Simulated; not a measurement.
# ZrGa2S2: what a guessed cell relaxes into

Aim: relax a trial structure of ZrGa2S2 and see where it ends.

Method: DFT PBE, scalar-relativistic, plane waves, PAW.

## 1. The starting structure

The structure is hexagonal, space group P6/mmm (No. 191). The conventional cell has a = 4.389 Å, b = 4.389 Å, c = 7.142 Å, α = 90.00°, β = 90.00°, γ = 120.00°. Zr (site symmetry 6/mmm) has 2 S at 2.43 Å as nearest neighbours. Ga (site symmetry -6m2) has 3 Ga at 2.53 Å and 6 S at 2.78 Å as nearest neighbours. Around S (site symmetry 6mm) lie 1 S at 2.29 Å and 1 Zr at 2.43 Å and 6 Ga at 2.78 Å.

Structure file:

```cif
data_structure
_symmetry_space_group_name_H-M 'P 1'
_symmetry_Int_Tables_number 1
_cell_length_a 4.3888
_cell_length_b 4.3888
_cell_length_c 7.1424
_cell_angle_alpha 90.000
_cell_angle_beta 90.000
_cell_angle_gamma 120.000
_cell_volume 119.14
loop_
_atom_site_label
_atom_site_type_symbol
_atom_site_fract_x
_atom_site_fract_y
_atom_site_fract_z
_atom_site_occupancy
Zr1 Zr 0.00000 0.00000 0.00000 1
Ga1 Ga 0.33333 0.66667 0.50000 1
Ga2 Ga 0.66667 0.33333 0.50000 1
S1 S 0.00000 0.00000 0.33960 1
S2 S 0.00000 0.00000 0.66040 1
```

A structure generator made this guess: random cell by space group and Wyckoff sites (P6/mmm, No. 191). Lengths come from tabulated atomic sizes and are only a guess.

## 2. Probe: one point on a coarse mesh

input.yaml reads:

```yaml
crystal:
  lattice:
    - [4.38876612, 0.0, 0.0]
    - [-2.19438306, 3.80078295, 0.0]
    - [0.0, 0.0, 7.14236933]
  atoms:
    - { symbol: Zr, position: [0.0, 0.0, 0.0] }
    - { symbol: Ga, position: [0.33333333, 0.66666667, 0.5] }
    - { symbol: Ga, position: [0.66666667, 0.33333333, 0.5] }
    - { symbol: S, position: [0.0, 0.0, 0.33960015] }
    - { symbol: S, position: [0.0, 0.0, 0.66039985] }
basis:
  ecutwfc: 420
kpoints:
  mp_grid: { grid: [6, 6, 4] }
hamiltonian:
  xc: pbe
scf:
  occupations: { method: gaussian, width: 0.1 }
  lower_state_search: "off"
output:
  forces: true
  stress: true
  eigenvalues: true
```

Launch:

```sh
> dft run input.yaml --threads 1 --pin off --max-ram 2560MiB --backend cpu --events-out ev --progress --plain --runs-dir out
```

Standard output (excerpt; [...] marks lines left out):

```text
Warning: RAYON_NUM_THREADS=1 ignored (pool sized by the plan → 1); use --threads N
[...]
Pseudopotentials: kind: paw
Pseudopotential: Zr, paw, valence charge 12, recommended cutoff 420 eV (normal), Zr.paw
Pseudopotential: Ga, paw, valence charge 13, recommended cutoff 420 eV (normal), Ga.paw
Pseudopotential: S, paw, valence charge 6, recommended cutoff 420 eV (normal), S.paw
Functional definition: PBE
[...]
Crystal: 5 atoms, lattice volume = 119.140 Å³
Basis set: ecut = 420 eV, 2333 PW (Γ), exchange–correlation on 60×60×96 points (8 copies of the dense FFT grid, shifted against one another)
Bands: 30, of which v1, the nominal top of the filled ones, is band 25 counted from 1 (24 counted from 0)
Symmetry: 24 space group operations
[...]
SCF converged after 8 iterations
Free energy (F): -13551.527673 eV
[...]
E sigma→0 (E₀):  -13551.515584 eV
Entropy (-TS):   -0.024178 eV (-4.836 meV/atom)
Fermi energy:    7.817968 eV
[...]
--- Forces (eV/Å), atoms counted from 1 ---
  atom   1  Zr     0.00000000     0.00000000     0.00000000
  atom   2  Ga     0.00000000    -0.00000000     0.00000000
  atom   3  Ga    -0.00000000     0.00000000     0.00000000
  atom   4  S      0.00000000     0.00000000    -3.95428420
  atom   5  S      0.00000000     0.00000000     3.95428420
[...]
--- Stress (GPa, compression-positive) ---
        4.841350       0.000000       0.000000
        0.000000       4.841350       0.000000
        0.000000       0.000000      13.376003
  P = ⅓ Tr σ = 7.6862 GPa (76.862 kbar)
--- Band table (eV; the first three rows and the last of 21) ---
[...]
```

Wall time 4 s (1 thread of Arm Neoverse V2, shared host); peak memory 0.39 GiB.

The probe gives pressure 7.7 GPa, largest force 3.95 eV/Å, gap on this mesh none (metal). A guess like this is first relaxed loosely on the coarse mesh.

## 3. Coarse relaxation

input.yaml, as its differences from that of step 2:

```diff
@@ -24 +24,6 @@
   eigenvalues: true
+relax:
+  adjacent_minimum: "off"
+  f_tol: 0.04
+  max_steps: 70
+  cell: { stress_tol: 0.4 }
```

Launch:

```sh
> dft run input.yaml --threads 1 --pin off --max-ram 2560MiB --backend cpu --events-out ev --progress --plain --runs-dir out
```

Standard output:

```text
Warning: RAYON_NUM_THREADS=1 ignored (pool sized by the plan → 1); use --threads N
Engine: dft, aarch64-unknown-linux-gnu
[... 5 set-up lines as earlier in the session ...]
  parameter kappa = 0.804
  parameter beta = 0.06672455060314922
  exchange = pbe_x(kappa = kappa, mu = beta*pi^2/3)
  correlation = pbe_c(beta = beta)
Crystal: 5 atoms, lattice volume = 119.140 Å³
Basis set: ecut = 420 eV, 2333 PW (Γ), exchange–correlation on 60×60×96 points (8 copies of the dense FFT grid, shifted against one another)
Bands: 30, of which v1, the nominal top of the filled ones, is band 25 counted from 1 (24 counted from 0)
[... 1 set-up line as earlier in the session ...]
Space group: P6/mmm (ITA 191), of the structure as read, at distance tolerance 4.9e-5 Å
k-points: 21 of 144
Non-local potential: Zr, projectors of the file, l = 0: 3, l = 1: 2, l = 2: 2, l = 3: 2
Non-local potential: Ga, projectors of the file, l = 0: 2, l = 1: 2, l = 2: 3, l = 3: 1
Non-local potential: S, projectors of the file, l = 0: 2, l = 1: 2, l = 2: 2
PAW form: soft (Blöchl's): semilocal exchange-correlation on the pseudo side does not see the compensation charge
PAW one-centre angular grid: Zr, 590 points (default); XC on 64 Gauss nodes
PAW one-centre angular grid: Ga, 590 points (default); XC on 64 Gauss nodes
PAW one-centre angular grid: S, 110 points (default); XC on 64 Gauss nodes
Initial density: superposition of atomic densities (neutral atoms: chi_scale 0, normalization atom), corrected by the library's trained network
Initial wavefunctions: pseudopotential atomic-orbital guess
Functional: x = pbe(κ = 0.804, μ = 0.2195149727645171), c = pbe(β = 0.06672455060314922)
SCF iter   1: F=—  HF=-13551.549881 eV  |F-HF|=—  |Δ(HF+E_count)|=         —  Δρ=7.59e-3  dr2=2.53e-1  ethr=1.77e-3  ⟨swp⟩=5.4  Hψ=2700  notcnv=0
preconditioner: auto → Kerker (q_TF=auto, 2.361 Å⁻¹)  [metal: Δε(μ)=0.103 eV  Ē_g=11.337 eV  σ=0.100 eV  W_gap=0.44  n_scr=22 (ndim 8)  ℏωp=22.0 eV  f_vac=0.000  D(μ)=2.71/eV (n_scr^D=22)]
SCF iter   2: F=—  HF=-13551.526700 eV  |F-HF|=—  |Δ(HF+E_count)|=   2.32e-2  Δρ=2.72e-3  dr2=5.91e-3  ethr=5.07e-4  ⟨swp⟩=2.0  Hψ=859  notcnv=0  defer=3
SCF iter   3: F=—  HF=-13551.527130 eV  |F-HF|=—  |Δ(HF+E_count)|=   4.30e-4  Δρ=1.60e-3  dr2=2.01e-3  ethr=1.18e-5  ⟨swp⟩=2.6  Hψ=1112  notcnv=0  defer=2
SCF iter   4: F=—  HF=-13551.527803 eV  |F-HF|=—  |Δ(HF+E_count)|=   6.72e-4  Δρ=5.20e-4  dr2=4.05e-4  ethr=4.03e-6  ⟨swp⟩=2.0  Hψ=1042  notcnv=0  defer=2
SCF iter   5: F=—  HF=-13551.527682 eV  |F-HF|=—  |Δ(HF+E_count)|=   1.21e-4  Δρ=2.01e-4  dr2=1.05e-4  ethr=8.09e-7  ⟨swp⟩=2.0  Hψ=939  notcnv=0  defer=2
SCF iter   6: F=—  HF=-13551.527686 eV  |F-HF|=—  |Δ(HF+E_count)|=   3.91e-6  Δρ=6.09e-5  dr2=1.48e-5  ethr=2.09e-7  ⟨swp⟩=2.0  Hψ=1122  notcnv=0  defer=2
SCF iter   7: F=—  HF=-13551.527673 eV  |F-HF|=—  |Δ(HF+E_count)|=   1.29e-5  Δρ=2.37e-5  dr2=7.63e-7  ethr=2.96e-8  ⟨swp⟩=2.0  Hψ=670  notcnv=0  defer=2
SCF iter   8: F=-13551.527673 eV  HF=-13551.527673 eV  |F-HF|=2.47e-8  |Δ(HF+E_count)|=   1.65e-7  Δρ=3.95e-6  dr2=5.17e-8  ethr=2.00e-10  ⟨swp⟩=5.6  Hψ=2694  notcnv=0
SCF 1 converged in 8 iterations: F = -13551.527673 eV  dr2 = 5.17e-8
relax step   1: F+E_penalty+E_count = -13551.52767298 eV  Δ(F+E_penalty+E_count) = +0.000e0 eV  max|allowed force component| = 3.954e0 eV/Å  Δτ_max = 0.0000 Å  P = +7.686 GPa  Ω = 119.140 Å³  (8 SCF iters, dr2 threshold 1.00e-7 eV, accepted)
Crystal: 5 atoms, lattice volume = 129.058 Å³
Basis set: ecut = 420 eV, 2539 PW (Γ), exchange–correlation on 60×60×96 points (8 copies of the dense FFT grid, shifted against one another)
Initial density: handed on by an earlier stage of this run
Initial wavefunctions: those handed on with the density
iter 1 solved again at ethr=1.14e-3 eV; its pass at ethr=3.10e-3 eV (dr2=5.71e-1 eV) is discarded
SCF iter   1: F=—  HF=-13552.629521 eV  |F-HF|=—  |Δ(HF+E_count)|=         —  Δρ=1.33e-2  dr2=5.75e-1  ethr=1.14e-3  ⟨swp⟩=1.0  Hψ=3224  notcnv=0
preconditioner: auto → Resta (q_TF=auto, 2.329 Å⁻¹)  ε∞=4.6  [insulator: Δε(μ)=0.106 eV  Ē_g=11.104 eV  σ=0.100 eV  W_gap=0.51  n_scr=22 (ndim 8)  ℏωp=21.2 eV  f_vac=0.002  D(μ)=1.03/eV (n_scr^D=2)  ε∞_Penn≈4.6]
SCF iter   2: F=—  HF=-13552.536293 eV  |F-HF|=—  |Δ(HF+E_count)|=   9.32e-2  Δρ=5.35e-3  dr2=6.79e-2  ethr=1.14e-3  ⟨swp⟩=2.0  Hψ=855  notcnv=0
preconditioner: auto → Kerker (q_TF=auto, 2.329 Å⁻¹)  [metal: Δε(μ)=0.078 eV  Ē_g=10.994 eV  σ=0.100 eV  W_gap=0.41  n_scr=22 (ndim 8)  ℏωp=21.2 eV  f_vac=0.001  D(μ)=1.82/eV (n_scr^D=2)]
SCF iter   3: F=—  HF=-13552.526433 eV  |F-HF|=—  |Δ(HF+E_count)|=   9.86e-3  Δρ=2.10e-3  dr2=1.49e-2  ethr=1.36e-4  ⟨swp⟩=1.9  Hψ=801  notcnv=0
SCF iter   4: F=—  HF=-13552.526459 eV  |F-HF|=—  |Δ(HF+E_count)|=   2.57e-5  Δρ=1.52e-3  dr2=5.86e-3  ethr=2.97e-5  ⟨swp⟩=2.0  Hψ=1078  notcnv=0
SCF iter   5: F=—  HF=-13552.525612 eV  |F-HF|=—  |Δ(HF+E_count)|=   8.47e-4  Δρ=1.09e-3  dr2=4.00e-3  ethr=1.17e-5  ⟨swp⟩=2.0  Hψ=838  notcnv=0
SCF iter   6: F=—  HF=-13552.525190 eV  |F-HF|=—  |Δ(HF+E_count)|=   4.22e-4  Δρ=4.24e-4  dr2=6.71e-4  ethr=7.99e-6  ⟨swp⟩=1.0  Hψ=628  notcnv=0
SCF iter   7: F=—  HF=-13552.525141 eV  |F-HF|=—  |Δ(HF+E_count)|=   4.89e-5  Δρ=1.03e-4  dr2=2.98e-5  ethr=1.34e-6  ⟨swp⟩=2.8  Hψ=1108  notcnv=0
SCF iter   8: F=—  HF=-13552.525148 eV  |F-HF|=—  |Δ(HF+E_count)|=   6.34e-6  Δρ=1.94e-5  dr2=1.21e-6  ethr=5.96e-8  ⟨swp⟩=2.0  Hψ=748  notcnv=0
SCF iter   9: F=-13552.525148 eV  HF=-13552.525148 eV  |F-HF|=2.67e-8  |Δ(HF+E_count)|=   5.61e-7  Δρ=5.28e-6  dr2=6.25e-8  ethr=1.00e-9  ⟨swp⟩=5.5  Hψ=2696  notcnv=0
SCF 2 converged in 9 iterations: F = -13552.525148 eV  dr2 = 6.25e-8
relax step   2: F+E_penalty+E_count = -13552.52514836 eV  Δ(F+E_penalty+E_count) = -9.975e-1 eV  max|allowed force component| = 2.915e0 eV/Å  Δτ_max = 0.0874 Å  P = +3.443 GPa  Ω = 129.058 Å³  energy of the carried Pulay correction = -1.518e-3 eV  (9 SCF iters, dr2 threshold 5.00e-7 eV, accepted)
Crystal: 5 atoms, lattice volume = 133.422 Å³
Basis set: ecut = 420 eV, 2623 PW (Γ), exchange–correlation on 60×60×96 points (8 copies of the dense FFT grid, shifted against one another)
iter 1 solved again at ethr=1.40e-4 eV; its pass at ethr=3.10e-3 eV (dr2=6.98e-2 eV) is discarded
SCF iter   1: F=—  HF=-13553.448984 eV  |F-HF|=—  |Δ(HF+E_count)|=         —  Δρ=7.14e-3  dr2=6.99e-2  ethr=1.40e-4  ⟨swp⟩=1.1  Hψ=3669  notcnv=0
preconditioner: auto → Kerker (q_TF=auto, 2.317 Å⁻¹)  [metal: Δε(μ)=0.030 eV  Ē_g=11.009 eV  σ=0.100 eV  W_gap=0.16  n_scr=34 (ndim 8)  ℏωp=20.8 eV  f_vac=0.004  D(μ)=2.08/eV (n_scr^D=10)]
SCF iter   2: F=—  HF=-13553.432444 eV  |F-HF|=—  |Δ(HF+E_count)|=   1.65e-2  Δρ=3.75e-3  dr2=2.20e-2  ethr=1.40e-4  ⟨swp⟩=2.0  Hψ=692  notcnv=0
SCF iter   3: F=—  HF=-13553.426495 eV  |F-HF|=—  |Δ(HF+E_count)|=   5.95e-3  Δρ=7.96e-4  dr2=1.24e-3  ethr=4.39e-5  ⟨swp⟩=2.0  Hψ=844  notcnv=0
SCF iter   4: F=—  HF=-13553.426371 eV  |F-HF|=—  |Δ(HF+E_count)|=   1.24e-4  Δρ=5.00e-4  dr2=4.97e-4  ethr=2.47e-6  ⟨swp⟩=2.0  Hψ=1070  notcnv=0
SCF iter   5: F=—  HF=-13553.426043 eV  |F-HF|=—  |Δ(HF+E_count)|=   3.28e-4  Δρ=1.71e-4  dr2=1.75e-4  ethr=9.95e-7  ⟨swp⟩=2.0  Hψ=840  notcnv=0
SCF iter   6: F=—  HF=-13553.426028 eV  |F-HF|=—  |Δ(HF+E_count)|=   1.44e-5  Δρ=6.76e-5  dr2=2.53e-5  ethr=3.50e-7  ⟨swp⟩=2.0  Hψ=712  notcnv=0
SCF iter   7: F=—  HF=-13553.426027 eV  |F-HF|=—  |Δ(HF+E_count)|=   1.90e-6  Δρ=1.67e-5  dr2=1.65e-6  ethr=5.06e-8  ⟨swp⟩=2.5  Hψ=1050  notcnv=0
SCF iter   8: F=-13553.426026 eV  HF=-13553.426026 eV  |F-HF|=8.03e-8  |Δ(HF+E_count)|=   1.32e-7  Δρ=6.42e-6  dr2=1.77e-7  ethr=1.00e-9  ⟨swp⟩=5.5  Hψ=2742  notcnv=0
SCF 3 converged in 8 iterations: F = -13553.426026 eV  dr2 = 1.77e-7
relax step   3: F+E_penalty+E_count = -13553.42602633 eV  Δ(F+E_penalty+E_count) = -9.009e-1 eV  max|allowed force component| = 4.061e-3 eV/Å  Δτ_max = 0.1713 Å  P = +1.727 GPa  Ω = 133.422 Å³  energy of the carried Pulay correction = -2.148e-3 eV  (8 SCF iters, dr2 threshold 5.00e-7 eV, accepted)
[... 13 lines left out ...]
relax step   4: F+E_penalty+E_count = -13553.65877482 eV  Δ(F+E_penalty+E_count) = -2.327e-1 eV  max|allowed force component| = 1.679e-1 eV/Å  Δτ_max = 0.0486 Å  P = -0.345 GPa  Ω = 134.916 Å³  energy of the carried Pulay correction = -2.359e-3 eV  (8 SCF iters, dr2 threshold 5.00e-7 eV, accepted)
[... 12 lines left out ...]
relax step   5: F+E_penalty+E_count = -13553.72446381 eV  Δ(F+E_penalty+E_count) = -6.569e-2 eV  max|allowed force component| = 2.745e-2 eV/Å  Δτ_max = 0.0440 Å  P = -0.358 GPa  Ω = 132.808 Å³  energy of the carried Pulay correction = -2.061e-3 eV  (7 SCF iters, dr2 threshold 5.00e-7 eV, accepted)
[... 11 lines left out ...]
relax step   6: F+E_penalty+E_count = -13553.72931103 eV  Δ(F+E_penalty+E_count) = -4.847e-3 eV  max|allowed force component| = 1.212e-2 eV/Å  Δτ_max = 0.0115 Å  P = -0.100 GPa  Ω = 131.440 Å³  energy of the carried Pulay correction = -1.865e-3 eV  (6 SCF iters, dr2 threshold 5.00e-7 eV, accepted)
Basis set: ecut = 420 eV, 2589 PW (Γ), exchange–correlation on 60×60×120 points (8 copies of the dense FFT grid, shifted against one another)
Initial wavefunctions: pseudopotential atomic-orbital guess (no wavefunctions were taken with the density)
iter 1 solved again at ethr=2.85e-7 eV; its pass at ethr=3.10e-3 eV (dr2=1.42e-4 eV) is discarded
SCF iter   1: F=—  HF=-13553.708129 eV  |F-HF|=—  |Δ(HF+E_count)|=         —  Δρ=1.54e-3  dr2=1.50e-4  ethr=2.85e-7  ⟨swp⟩=2.9  Hψ=4077  notcnv=0
preconditioner: auto → Resta (q_TF=auto, 2.322 Å⁻¹)  ε∞=4.6  [insulator: Δε(μ)=0.118 eV  Ē_g=11.071 eV  σ=0.100 eV  W_gap=0.55  n_scr=36 (ndim 8)  ℏωp=21.0 eV  f_vac=0.005  D(μ)=1.26/eV (n_scr^D=2)  ε∞_Penn≈4.6]
SCF iter   2: F=—  HF=-13553.734566 eV  |F-HF|=—  |Δ(HF+E_count)|=   2.64e-2  Δρ=7.91e-4  dr2=3.67e-5  ethr=2.85e-7  ⟨swp⟩=2.0  Hψ=1073  notcnv=0
SCF iter   3: F=—  HF=-13553.742152 eV  |F-HF|=—  |Δ(HF+E_count)|=   7.59e-3  Δρ=3.06e-4  dr2=7.25e-6  ethr=7.34e-8  ⟨swp⟩=2.0  Hψ=1067  notcnv=0
SCF iter   4: F=—  HF=-13553.743477 eV  |F-HF|=—  |Δ(HF+E_count)|=   1.33e-3  Δρ=3.82e-5  dr2=8.67e-7  ethr=1.45e-8  ⟨swp⟩=2.0  Hψ=1068  notcnv=0
SCF iter   5: F=—  HF=-13553.743495 eV  |F-HF|=—  |Δ(HF+E_count)|=   1.82e-5  Δρ=9.07e-6  dr2=1.73e-7  ethr=1.73e-9  ⟨swp⟩=2.0  Hψ=1062  notcnv=0
SCF iter   6: F=—  HF=-13553.743496 eV  |F-HF|=—  |Δ(HF+E_count)|=   4.22e-7  Δρ=3.25e-6  dr2=3.36e-8  ethr=3.47e-10  ⟨swp⟩=2.0  Hψ=798  notcnv=0
SCF iter   7: F=—  HF=-13553.743496 eV  |F-HF|=—  |Δ(HF+E_count)|=   2.35e-8  Δρ=1.06e-6  dr2=3.43e-9  ethr=6.71e-11  ⟨swp⟩=2.3  Hψ=887  notcnv=0
SCF iter   8: F=-13553.743496 eV  HF=-13553.743496 eV  |F-HF|=4.73e-11  |Δ(HF+E_count)|=   2.05e-9  Δρ=2.26e-7  dr2=8.76e-11  ethr=6.40e-12  ⟨swp⟩=4.0  Hψ=1983  notcnv=0
SCF 7 converged in 8 iterations: F = -13553.743496 eV  dr2 = 8.76e-11
relax step   7: F+E_penalty+E_count = -13553.74349574 eV  Δ(F+E_penalty+E_count) = -1.418e-2 eV  max|allowed force component| = 2.819e-3 eV/Å  Δτ_max = 0.0000 Å  P = +0.059 GPa  Ω = 131.440 Å³  stress off target by 2.82e-1 GPa  SCF on the basis re-selected at this cell (its energy is not comparable with the rows above)  (8 SCF iters)
basis re-selected at this cell: Δ(F+E_penalty+E_count) = -1.418e-2 eV, ΔP = +0.159 GPa vs the last step (what re-selecting the basis moved, of the pressure what is left beyond the Pulay correction that the steps carried, after the strain that the cell walked since its last selection, with what the two solves' SCF thresholds leave and, on support functions, any second-order correction that the steps lacked; it is no measure of the basis error at this ecutwfc). The dense FFT grid was sized anew with the basis: this SCF ran on 30×30×60 points, the steps before it on 30×30×48, so part of this shift can come from that change (see relax.cell in the input reference). This SCF's stress stands 2.82e-1 GPa from its target on what of the cell is left free (relax.cell.stress_tol is 4.00e-1 GPa) and its largest allowed force component is 2.82e-3 eV/Å (relax.f_tol is 4.00e-2 eV/Å): within both
SCF converged after 8 iterations
Free energy (F): -13553.743496 eV
Harris-Foulkes:  -13553.743496 eV  (|F-HF|=4.73e-11)
Internal energy: -13553.737205 eV  (E = F + TS)
E sigma→0 (E₀):  -13553.740350 eV
Entropy (-TS):   -0.006291 eV (-1.258 meV/atom)
Fermi energy:    6.399427 eV
--- Per-component energies (eV) ---
  E_band       = -365.327015
  E_kinetic    = 768.623669
  E_local      = -6626.862009  (includes V_loc(G=0)·N_el)
  E_nonlocal   = 979.787071
  E_hartree    = 2942.882698
  E_xc         = -491.634823
  E_vxc        = -477.597652  (∫ρ·V_xc dr)
  E_paw        = -8121.852856  (= ΣΔE_a)
  E_vpaw       = -895.043690  (= ΣTr[D̂ρ^β])
  E_aug_tail   = -0.000198  (compensation charges beyond the density's cutoff)
  E_ewald      = -3004.680756
  E_smearing   = -0.006291  (= −TS)
  E_closure    = 0.000000  (closes the sum)
  Σ components = -13553.743496   (vs F -13553.743496, Δ=0.00e0)
--- Forces (eV/Å), atoms counted from 1 ---
  atom   1  Zr    -0.00000000     0.00000000     0.00000000
  atom   2  Ga    -0.00000000    -0.00000000     0.00000000
  atom   3  Ga    -0.00000000     0.00000000     0.00000000
  atom   4  S      0.00000000     0.00000000     0.00281948
  atom   5  S      0.00000000     0.00000000    -0.00281948
  max |Σ_I F_I| component: 3.70e-17 eV/Å
--- Stress (GPa, compression-positive) ---
       -0.052387      -0.000000       0.000000
        0.000000      -0.052387       0.000000
        0.000000       0.000000       0.281834
  P = ⅓ Tr σ = 0.0590 GPa (0.590 kbar)
--- Band table (eV; the first three rows and the last of 21) ---
  k-point 0: bands = ["-43.7080", "-21.7337", "-21.7337", "-21.6282", "-9.1396", "-9.0188", "-9.0188", "-9.0041", "-9.0041", "-8.8339", "-8.8339", "-8.7717", "-8.7717", "-8.7384", "-6.9297", "-5.8681", "-2.0315", "3.3045", "3.9796", "4.1036", "4.1036", "4.1205", "4.1205", "4.5676", "6.5379", "6.5379", "6.9743", "6.9743", "7.2750", "7.5993"]
  k-point 1: bands = ["-43.7080", "-21.7337", "-21.7337", "-21.6282", "-9.1395", "-9.0188", "-9.0188", "-9.0041", "-9.0041", "-8.8339", "-8.8339", "-8.7717", "-8.7717", "-8.7384", "-6.8315", "-6.0400", "-1.8223", "2.7630", "3.8377", "3.8377", "4.2034", "4.4591", "4.4591", "4.6363", "6.5670", "6.5670", "6.9367", "6.9367", "7.3987", "7.6004"]
  k-point 2: bands = ["-43.7080", "-21.7337", "-21.7337", "-21.6282", "-9.1394", "-9.0188", "-9.0188", "-9.0041", "-9.0041", "-8.8339", "-8.8339", "-8.7717", "-8.7717", "-8.7384", "-6.6708", "-6.2689", "-1.6000", "2.3515", "3.7379", "3.7379", "4.3830", "4.5824", "4.6392", "4.6392", "6.6033", "6.6033", "6.8921", "6.8921", "7.5878", "7.6016"]
  k-point 20: bands = ["-43.7064", "-21.7543", "-21.7543", "-21.6241", "-9.2846", "-9.0985", "-9.0985", "-9.0818", "-8.8969", "-8.8969", "-8.7401", "-8.7401", "-8.7302", "-8.5288", "-5.9232", "-5.9204", "-0.6692", "-0.6692", "2.1489", "2.9231", "3.0263", "3.0263", "4.4042", "4.4042", "6.7338", "6.7338", "7.6474", "8.4001", "8.4001", "8.4160"]
--- Relaxed structure (6 steps of the walk, 6 accepted, 1 SCFs on fresh bases) ---
  F+E_penalty+E_count = -13553.74349574 eV   max|allowed force component| = 2.819e-3 eV/Å   (the final SCF, on the basis selected at the relaxed cell)
  cell:  # Å, volume = 131.4400 Å³
    - [4.272783927143809, 0.0, 0.0]
    - [-2.1363919635719046, 3.700339425788378, 0.0]
    - [0.0, 0.0, 8.313328655828897]
  atoms:
    - { symbol: Zr, position: [-1.260952364277782e-35, -9.543212830299098e-35, -1.1658137937104793e-18] }
    - { symbol: Ga, position: [0.3333333333333333, 0.6666666666666666, 0.5] }
    - { symbol: Ga, position: [0.6666666666666666, 0.3333333333333333, 0.5] }
    - { symbol: S, position: [2.2831051763088183e-35, -9.923252279293295e-36, 0.2888055348158069] }
    - { symbol: S, position: [3.745877697505387e-35, -9.923252279293295e-36, 0.7111944651841932] }
```

Wall time 32 s (1 thread of Arm Neoverse V2, shared host); peak memory 0.43 GiB.

Relaxation path:

```csv
step,energy from step 1 (eV/cell),largest force component (eV/Å),pressure (GPa),volume (Å³)
1,0.0000,3.9543,7.69,119.14
2,-0.9975,2.9155,3.44,129.06
3,-1.8984,0.0041,1.73,133.42
4,-2.1311,0.1679,-0.35,134.92
5,-2.1968,0.0275,-0.36,132.81
6,-2.2016,0.0121,-0.10,131.44
7,-2.2158,0.0028,0.06,131.44
```

Step 1 is the start. Step 7 repeats the geometry before it on a plane-wave basis chosen anew for that cell, so its energy need not be comparable with the rows above.

|  | before | after | change |
| --- | --- | --- | --- |
| a (Å) | 4.389 | 4.273 | -2.6 % |
| b (Å) | 4.389 | 4.273 | -2.6 % |
| c (Å) | 7.142 | 8.313 | +16.4 % |
| volume (Å³/atom) | 23.83 | 26.29 | +10.3 % |
| shortest distance (Å) | 2.291 | 2.401 | +4.8 % |
| space group (0.01 Å) | P6/mmm | P6/mmm | same |

The run keeps the 24 symmetry operations of the start, so it could not have lowered the symmetry.

(Part 1 of 2 ends here.)
